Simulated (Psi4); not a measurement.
**CHFGaN (SMILES N#[C][GaH][F]) at revPBE/cc-pVDZ**

What is the vertical ionisation energy of CHFGaN at revPBE/cc-pVDZ? 

Program for the calculation: Psi4 1.11.

2 further runs of the same task are left out: 2 set aside as unsound or not needed.

## 1. The structure to begin with

The species is CHFGaN (5 atoms), meant as a singlet with charge 0. As SMILES, `N#[C][GaH][F]`. Geometry: relaxed at PBE0-D4/def2-TZVP.

Bond lengths: N1–C2 1.152 Å, C2–Ga3 1.931 Å, Ga3–F4 1.741 Å, Ga3–H5 1.539 Å. Angles: N1–C2–Ga3 177.5°, C2–Ga3–F4 112.3°, C2–Ga3–H5 127.5°, F4–Ga3–H5 120.2°.

## 2. A single-point energy at revPBE/cc-pVDZ

calc.py reads:

```python
import psi4

psi4.set_memory(2200000000)
psi4.set_num_threads(1)
psi4.core.set_output_file('output.dat', False)

geom = psi4.geometry("""
N      1.214000    -1.657200     1.266000
C      0.641000    -0.864700     0.656300
Ga    -0.259700     0.519000    -0.345500
F     -1.724700    -0.053500    -1.092600
H      0.179200     1.982700    -0.525600
units angstrom
symmetry c1
no_reorient
no_com
""")

options = {'puream': True, 'e_convergence': 1e-09, 'd_convergence': 1e-08, 'scf_type': 'pk', 'dft_radial_points': 99, 'dft_spherical_points': 590}
psi4.set_options(options)

energy_value = psi4.energy('revpbe/cc-pVDZ', molecule=geom)
print(f'total energy {energy_value:.8f} hartree = {energy_value * 27.211386:.5f} eV')
```

The run is started by

```sh
$ python calc.py
```

output.dat:

```text
[...]
  Running in c1 symmetry.
[...]
  Nuclear repulsion =  224.030503645129642
[...]
  Multiplicity = 1
[...]
  Nalpha       = 27
  Nbeta        = 27
[...]
    Number of basis functions: 74
[...]
   @RKS iter   1: -2117.23435026180277   -3.11590e+00   1.51565e-02 ADIIS/DIIS
[...]
   @RKS iter  13: -2117.95043907141007    4.54747e-12   2.50638e-09 DIIS
[...]
    Orbital Energies [Eh]
    ---------------------
    Doubly Occupied:
       1A   -371.061691     2A    -45.435841     3A    -40.274374
       4A    -40.270116     5A    -40.269716     6A    -24.264937
       7A    -14.023538     8A     -9.939178     9A     -5.353883
      10A     -3.683613    11A     -3.673707    12A     -3.671471
      13A     -1.054435    14A     -0.837227    15A     -0.809041
      16A     -0.806251    17A     -0.804109    18A     -0.801696
      19A     -0.795726    20A     -0.493908    21A     -0.395649
      22A     -0.359545    23A     -0.342611    24A     -0.327727
      25A     -0.319048    26A     -0.313642    27A     -0.300996
[...]
  @RKS Final Energy: -2117.95043907141007
   => Energetics <=
    Nuclear Repulsion Energy =            224.0305036451296417
    One-Electron Energy =               -3393.4224220635401252
    Two-Electron Energy =                1149.3822645138059215
    DFT Exchange-Correlation Energy =     -97.9407851668054690
    Empirical Dispersion Energy =           0.0000000000000000
    VV10 Nonlocal Energy =                  0.0000000000000000
    Total Energy =                      -2117.9504390714100737
[...]
 Multipole Moments:
 ------------------------------------------------------------------------------------
     Multipole            Electronic (a.u.)      Nuclear  (a.u.)        Total (a.u.)
 ------------------------------------------------------------------------------------
 L = 1.  Multiply by 2.5417464519 to convert [e a0] to [Debye]
 Dipole X            :         20.9170661          -20.8810957            0.0359704
 Dipole Y            :         -0.4121616            1.5148045            1.1026429
 Dipole Z            :         15.3056871          -15.6274681           -0.3217810
 Magnitude           :                                                    1.1491989
[...]
```

The script printed:

```text
total energy -2117.95043907 hartree = -57632.36693 eV
```

It took 17 s on 1 thread of AMD EPYC 7B13 (Zen 3), shared host; peak memory 0.96 GiB.

## 3. The doublet cation: energy and gradient at U-revPBE/cc-pVDZ

chfgan.json reads:

```json
{
 "schema_name": "qcschema_input",
 "schema_version": 1,
 "molecule": {
  "schema_name": "qcschema_molecule",
  "schema_version": 2,
  "symbols": ["N", "C", "Ga", "F", "H"],
  "geometry": [2.29412752, -3.13165413, 2.39239327, 1.21131445, -1.63404618, 1.24022726, -0.49076187, 0.98076786, -0.65290038, -3.25921065, -0.10110035, -2.06471476, 0.33863892, 3.74675999, -0.99324005],
  "molecular_charge": 1,
  "molecular_multiplicity": 2,
  "fix_symmetry": "c1",
  "fix_com": true,
  "fix_orientation": true
 },
 "driver": "gradient",
 "model": {
  "method": "revpbe",
  "basis": "cc-pVDZ"
 },
 "keywords": {
  "reference": "uks",
  "puream": true,
  "e_convergence": 1e-09,
  "d_convergence": 1e-08,
  "scf_type": "pk",
  "dft_radial_points": 99,
  "dft_spherical_points": 590,
  "maxiter": 100,
  "scf_properties": ["LOWDIN_CHARGES", "MAYER_INDICES", "DIPOLE"]
 }
}
```

The run is started by

```sh
$ psi4 --qcschema chfgan.json -n 1 --memory 2200MB
```

stdout:

```text
[...]
  Running in c1 symmetry.
[...]
  Nuclear repulsion =  224.030503629408230
[...]
  Multiplicity = 2
[...]
  Nalpha       = 27
  Nbeta        = 26
[...]
    Number of basis functions: 74
[...]
   @UKS iter   1: -2116.53798749470116   -2.41954e+00   1.81600e-02 DIIS/ADIIS
[...]
   @UKS iter  21: -2117.52557261014135    9.09495e-13   2.14342e-09 DIIS
[...]
   @S^2 Observed:                7.547279752E-01
[...]
    Orbital Energies [Eh]
    ---------------------
    Alpha Occupied:
       1A   -371.327972     2A    -45.701327     3A    -40.539110
       4A    -40.536192     5A    -40.535655     6A    -24.544482
       7A    -14.319460     8A    -10.222209     9A     -5.618440
      10A     -3.945753    11A     -3.938760    12A     -3.937778
      13A     -1.325679    14A     -1.112210    15A     -1.072489
      16A     -1.068366    17A     -1.068272    18A     -1.067286
      19A     -1.060255    20A     -0.756160    21A     -0.662066
      22A     -0.622768    23A     -0.613217    24A     -0.597384
      25A     -0.584286    26A     -0.578599    27A     -0.574569
    Alpha Virtual:
[...]
  @UKS Final Energy: -2117.52557261014135
   => Energetics <=
    Nuclear Repulsion Energy =            224.0305036294082299
    One-Electron Energy =               -3379.0825643831258276
    Two-Electron Energy =                1135.0858663744536443
    DFT Exchange-Correlation Energy =     -97.5593782308770017
    Empirical Dispersion Energy =           0.0000000000000000
    VV10 Nonlocal Energy =                  0.0000000000000000
    Total Energy =                      -2117.5255726101413529
[...]
 Multipole Moments:
 ------------------------------------------------------------------------------------
     Multipole            Electronic (a.u.)      Nuclear  (a.u.)        Total (a.u.)
 ------------------------------------------------------------------------------------
 L = 1.  Multiply by 2.5417464519 to convert [e a0] to [Debye]
 Dipole X            :         21.1921850          -20.8810956            0.3110895
 Dipole Y            :         -0.6671436            1.5148045            0.8476609
 Dipole Z            :         15.5230246          -15.6274682           -0.1044436
 Magnitude           :                                                    0.9089632
[...]
  -Total Gradient:
     Atom            X                  Y                   Z
    ------   -----------------  -----------------  -----------------
       1       -0.029124427225     0.044354544666    -0.032263792719
       2        0.018216830615    -0.035145806947     0.022491408090
       3       -0.003557904182    -0.001374372810    -0.001819514840
       4        0.020908612130     0.007069846346     0.011006389138
       5       -0.006544497299    -0.015034913132     0.000562219358
[...]
```

The result, in JSON:

```text
{
 "driver": "gradient",
 "model": {
  "method": "revpbe",
  "basis": "cc-pVDZ"
 },
 "success": true,
 "return_result": [-0.029124427225174054, 0.04435454466646871, -0.03226379271886387, 0.018216830614867563, -0.03514580694725167, 0.022491408090311193, -0.003557904181619595, -0.001374372810394181, -0.0018195148397572728, 0.020908612129633908, 0.007069846345661851, 0.011006389137848308, -0.00654449729857802, -0.015034913132257438, 0.0005622193575381546],
 "properties": {
  "calcinfo_nbasis": 74,
  "calcinfo_nmo": 74,
  "calcinfo_nalpha": 27,
  "calcinfo_nbeta": 26,
  "calcinfo_natom": 5,
  "nuclear_repulsion_energy": 224.03050362940823,
  "return_energy": -2117.5255726101414,
  "return_gradient": [-0.029124427225174054, 0.04435454466646871, -0.03226379271886387, 0.018216830614867563, -0.03514580694725167, 0.022491408090311193, -0.003557904181619595, -0.001374372810394181, -0.0018195148397572728, 0.020908612129633908, 0.007069846345661851, 0.011006389137848308, -0.00654449729857802, -0.015034913132257438, 0.0005622193575381546],
  "scf_one_electron_energy": -3379.082564383126,
  "scf_two_electron_energy": 1135.0858663744536,
  "scf_xc_energy": -97.559378230877,
  "scf_dipole_moment": [0.3110894804946689, 0.8476608995531061, -0.10444362351897674],
  "scf_total_energy": -2117.5255726101414,
  "scf_total_gradient": [-0.029124427225174054, 0.04435454466646871, -0.03226379271886387, 0.018216830614867563, -0.03514580694725167, 0.022491408090311193, -0.003557904181619595, -0.001374372810394181, -0.0018195148397572728, 0.020908612129633908, 0.007069846345661851, 0.011006389137848308, -0.00654449729857802, -0.015034913132257438, 0.0005622193575381546],
  "scf_iterations": 21
 }
}
```

Wall time 52 s (1 thread of AMD EPYC 7B13 (Zen 3), shared host); peak memory 0.97 GiB.

## 4. Summary of results

Level: revPBE/cc-pVDZ.

| quantity | value |
| --- | --- |
| singlet CHFGaN: total energy | -2117.95044 Eh |
| singlet CHFGaN: dipole moment | 2.92 D |
| singlet CHFGaN: HOMO energy | -8.19 eV |
| singlet CHFGaN: LUMO energy | -3.10 eV |
| singlet CHFGaN: HOMO–LUMO gap | 5.09 eV |
| doublet cation: total energy | -2117.52557 Eh |
| doublet cation: HOMO energy (highest over α and β) | -15.43 eV |
| doublet cation: LUMO energy (lowest over α and β) | -14.91 eV |
| doublet cation: ⟨S²⟩ | 0.755 |
| doublet cation: largest force on an atom | 3.193 eV/Å |
| vertical ionisation energy (to the doublet cation) | 11.561 eV |

In words: Removing an electron at fixed nuclei costs 11.56 eV (267 kcal/mol). The negative HOMO energy of the first species, 8.19 eV, lies 3.37 eV below that difference.
